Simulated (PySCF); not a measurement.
# C₆H₄BClF₂: runs on many settings, part 2 of 2

PySCF 2.14.0. Atoms count from 0.

## (5) Ultraviolet spectrum: PBE0/def2-SVPD

What the job is given:

```
{"job": {"kind": "uv", "xc": "PBE0", "basis": "def2-SVPD", "nstates": 6, "ntriplets": 0, "tda": true, "scf": {"conv": 1e-11}}, "charge": 0, "multiplicity": 1}
F      3.129742     1.102013    -0.106466
B      2.418123     0.029190     0.178771
F      3.137431    -1.006968     0.565570
C      0.866347    -0.014874     0.070559
C      0.155675    -1.178701     0.383464
C     -1.222924    -1.214799     0.287465
C     -1.925695    -0.094036    -0.121693
C     -1.229391     1.064496    -0.435139
Cl    -2.098626     2.466611    -0.948023
C      0.149723     1.112632    -0.343150
H      0.700970    -2.053297     0.702937
H     -1.758940    -2.119334     0.531508
H     -3.001755    -0.113358    -0.198172
H      0.678643     2.019952    -0.589796
```

Method: TDA PBE0/def2-SVPD, vertical, gas phase, core orbitals frozen in the response.

Log:

```text
final grid: 134904 points
cycle   1  E = -914.7500538803  dE =  1.618e+00  |g| = 6.048e-01  |ddm| = 1.333e+01
cycle   2  E = -914.6990406650  dE =  5.101e-02  |g| = 8.360e-01  |ddm| = 3.287e+00
cycle   3  E = -914.8193676578  dE = -1.203e-01  |g| = 6.977e-02  |ddm| = 1.652e+00
cycle   4  E = -914.8201667532  dE = -7.991e-04  |g| = 4.494e-02  |ddm| = 3.858e-01
cycle   5  E = -914.8206953381  dE = -5.286e-04  |g| = 1.296e-02  |ddm| = 1.971e-01
cycle   6  E = -914.8207358482  dE = -4.051e-05  |g| = 2.682e-03  |ddm| = 3.897e-02
cycle   7  E = -914.8207375197  dE = -1.671e-06  |g| = 7.764e-04  |ddm| = 1.323e-02
cycle   8  E = -914.8207376754  dE = -1.557e-07  |g| = 2.402e-04  |ddm| = 3.303e-03
cycle   9  E = -914.8207376891  dE = -1.371e-08  |g| = 1.100e-04  |ddm| = 1.178e-03
cycle  10  E = -914.8207376926  dE = -3.494e-09  |g| = 1.299e-05  |ddm| = 4.403e-04
cycle  11  E = -914.8207376926  dE = -4.434e-11  |g| = 5.664e-06  |ddm| = 5.224e-05
cycle  12  E = -914.8207376926  dE = -2.728e-12  |g| = 2.392e-06  |ddm| = 1.900e-05
converged SCF energy = -914.8207376926

Static polarisability (au): isotropic 94.870, principal 56.433 102.688 125.488

Singlet excitations
state   eV       nm        f      main configurations
  1   4.8634    254.9   0.03290   H->L 0.77, H-1->L+1 0.15
  2   5.8031    213.7   0.06782   H-1->L 0.53, H->L+1 0.35, H->L 0.09
  3   6.2397    198.7   0.00226   H-2->L 0.96
  4   6.6220    187.2   0.00089   H->L+2 0.77, H->L+3 0.20
  5   6.6784    185.6   0.84278   H->L+1 0.48, H-1->L 0.34
  6   6.8506    181.0   0.12381   H-1->L+1 0.49, H-3->L 0.32
```

Run time: 96 s. Hardware: 1 thread of Arm Neoverse N1, shared host; peak memory 0.92 GiB.

Frontier orbitals and where they lie:

```
orbital      eV                       atoms
 HOMO−3  -10.03  Cl8 46 %, C4 14 %, C7 10 %
 HOMO−2   -9.24            Cl8 76 %, C7 9 %
 HOMO−1   -8.25   C6 21 %, C3 21 %, C5 19 %
   HOMO   -7.59  Cl8 27 %, C7 19 %, C4 18 %
   LUMO   -1.86   C3 18 %, C6 17 %, B1 15 %
 LUMO+1   -0.93   C7 19 %, C5 18 %, C4 18 %
 LUMO+2    0.24   B1 33 %, Cl8 17 %, C5 6 %
```

With each of the 6 states as a Gaussian band of 0.4 eV half-width at 1/e, the curve within the window shown has maxima at 254 nm (ε 1,300), 185 nm (ε 38,000) L/(mol cm). Beyond the last state computed it falls off for lack of states. The curve at chosen wavelengths:

```tsv
nm	ε (L/mol/cm)
173	11332
178	26241
182	36192
187	36989
192	26334
196	16297
201	7818
206	4288
210	3396
215	2910
220	2334
224	1794
229	1235
234	957
239	955
243	1074
248	1247
253	1340
257	1321
262	1184
267	967
271	774
276	547
281	361
285	247
290	147
```

Leading natural transition orbitals of singlet state 5: the hole lies on Cl8 55 %; C6, C7 about 12 % each; C4 8 %; the particle on C5, C7, C9 about 18 % each; C4 13 %; H13 8 %.

Leading natural transition orbitals of singlet state 1: the hole lies on Cl8 25 %; C4, C7, C9 about 18 % each; C5 10 %; the particle on B1 20 %; C3, C6 about 17 % each; C9 12 %.

Further results of this job:

```
           property  computed
  dipole moment (D)      2.19
polarisability (Å³)     14.06
 HOMO–LUMO gap (eV)      5.73
      −ε(HOMO) (eV)      7.59
```

## (6) Nuclear shieldings: B97-D/IGLO-II

Same as in step 5 but for these lines:

```diff
@@ -1,2 +1,2 @@
-{"job": {"kind": "uv", "xc": "PBE0", "basis": "def2-SVPD", "nstates": 6, "ntriplets": 0, "tda": true, "scf": {"conv": 1e-11}}, "charge": 0, "multiplicity": 1}
+{"job": {"kind": "nmr", "xc": "B97-D", "basis": "IGLO-II", "pop": false, "scf": {"conv": 1e-07}}, "charge": 0, "multiplicity": 1}
 F      3.129742     1.102013    -0.106466
```

With the program's defaults for keys left out, this is: GIAO B97-D/IGLO-II NMR shielding, non-relativistic, gas phase.

Log:

```text
final grid: 134904 points
cycle   1  E = -915.6074192149  dE =  1.363e+00  |g| = 8.557e-01  |ddm| = 3.719e+00
cycle   2  E = -915.3895553993  dE =  2.179e-01  |g| = 1.460e+00  |ddm| = 1.433e+00
cycle   3  E = -915.7260095763  dE = -3.365e-01  |g| = 1.535e-01  |ddm| = 9.037e-01
cycle   4  E = -915.7288755869  dE = -2.866e-03  |g| = 1.086e-01  |ddm| = 2.510e-01
cycle   5  E = -915.7318067378  dE = -2.931e-03  |g| = 4.258e-02  |ddm| = 1.134e-01
cycle   6  E = -915.7322417628  dE = -4.350e-04  |g| = 8.103e-03  |ddm| = 3.704e-02
cycle   7  E = -915.7322562799  dE = -1.452e-05  |g| = 3.416e-03  |ddm| = 1.083e-02
cycle   8  E = -915.7322587303  dE = -2.450e-06  |g| = 9.026e-04  |ddm| = 4.150e-03
cycle   9  E = -915.7322588792  dE = -1.489e-07  |g| = 5.862e-04  |ddm| = 1.251e-03
cycle  10  E = -915.7322589772  dE = -9.803e-08  |g| = 1.004e-04  |ddm| = 5.267e-04
converged SCF energy = -915.7322589772

GIAO shielding tensors (ppm)
atom      isotropic    diamagn.    paramagn.     s11        s22        s33       span
  0 F      266.217     473.359    -207.142    111.973    301.384    385.294    273.321
  1 B       80.026     195.020    -114.994     73.093     78.860     88.124     15.031
  2 F      266.099     473.266    -207.167    110.968    301.740    385.590    274.622
  3 C       58.824     252.473    -193.649    -28.678     25.433    179.718    208.396
  4 C       51.730     254.936    -203.206    -54.703     34.634    175.260    229.963
  5 C       56.671     252.437    -195.766    -44.351     45.366    168.999    213.350
  6 C       51.278     252.805    -201.526    -42.110     42.353    153.592    195.701
  7 C       42.347     252.539    -210.192    -45.157     53.145    119.053    164.211
  8 Cl     676.454    1148.717    -472.263    497.359    548.851    983.153    485.794
  9 C       48.200     254.125    -205.925    -48.570     39.300    153.870    202.439
 10 H       24.534      32.234      -7.700     21.076     23.781     28.746      7.671
 11 H       24.875      30.284      -5.408     21.651     25.346     27.629      5.978
 12 H       24.654      29.647      -4.993     20.903     23.728     29.331      8.428
 13 H       24.346      31.952      -7.605     19.855     22.399     30.785     10.930
```

It took 75 s on 1 thread of Arm Neoverse N1, shared host; peak memory 0.83 GiB.

Key values: δ C7 141.9, C9 136.1, C6 133.0, C4 132.5, H13 7.92, H10 7.73 ppm.

## (7) Run by run: NMR shifts

Shifts (ppm) of some atoms, chosen among heavy atoms and hydrogens apart, with basis size and wall time:

```
                       run     C9     C4     C6     C5     C3   H12   H11  functions  time
            B97-D/def2-SVP  128.3  125.6  124.8  120.4  118.6  7.29  7.15        164  87 s
KT2/pcSseg-1 in chloroform  133.2  130.4  131.7  126.1  121.8  7.72  7.60        197  66 s
             B97-D/IGLO-II  136.1  132.5  133.0  127.6  125.4  7.61  7.39        257  75 s
```

## (8) Results

The summary covers parts 1 to 2.

```
                                                                  quantity                                         value
                                   13C shifts against TMS (B97-D/def2-SVP)  136.2, 128.3, 125.6, 124.8, 120.4, 118.6 ppm
                                    1H shifts against TMS (B97-D/def2-SVP)                    7.66, 7.51, 7.29, 7.15 ppm
19F shifts against CFCl3 (B97-D/def2-SVP, means over atoms taken as alike)                                     -90.0 ppm
                                      shieldings of B, Cl (B97-D/def2-SVP)                        B1 86.9, Cl8 733.6 ppm
                                     surface potential, least and greatest                            -0.67 V and 1.35 V
                          largest coupling of the table (KT3/ANO-RCC-VDZP)                       1J(F,B) F0–B1, 202.7 Hz
                                           lowest singlet (PBE0/def2-SVPD)                   4.86 eV (255 nm), f = 0.033
                                  brightest single state of those computed                   state 5, 6.68 eV, f = 0.843
                                                  range of the shift of C6                            124.8 to 133.0 ppm
```

Single values in the summary come from the first run of each kind that ended normally (B97-D/def2-SVP; KT3/ANO-RCC-VDZP; PBE0/def2-SVPD), which need not be the best level. At B97-D/def2-SVP: The widest tensor belongs to Cl8: span 403 ppm, with a paramagnetic part of -412 ppm. NICS(1)zz of -26 ppm above the planar ring from C3 marks a diatropic (aromatic) ring current. By nearest atom (B97-D/def2-SVP), the HOMO sits on Cl8 31 %; C4, C7 about 18 % each and the LUMO on B1 19 %; C3, C6 about 18 % each. Of the pairs tabulated at KT3/ANO-RCC-VDZP, F0–B1 (mean over like pairs) couples most strongly (202.7 Hz; Fermi contact 253.2 Hz). Couplings across rotatable bonds belong to this one conformer; where others are populated, the observed values are averages. Density functionals describe couplings to fluorine poorly, F–F couplings above all, so those rows are rough. The lowest singlet, at 4.86 eV, is HOMO→LUMO 0.77, HOMO−1→LUMO+1 0.15 and is weak; of the 6 states computed, the strongest absorption comes from state 5 at 6.68 eV. Among the atoms with a shift in every run: In ppm, C6 moves most: its shift spreads over 8.2 ppm, from 124.8 (B97-D/def2-SVP) to 133.0 (B97-D/IGLO-II). Couplings from bases without tight functions are rough.
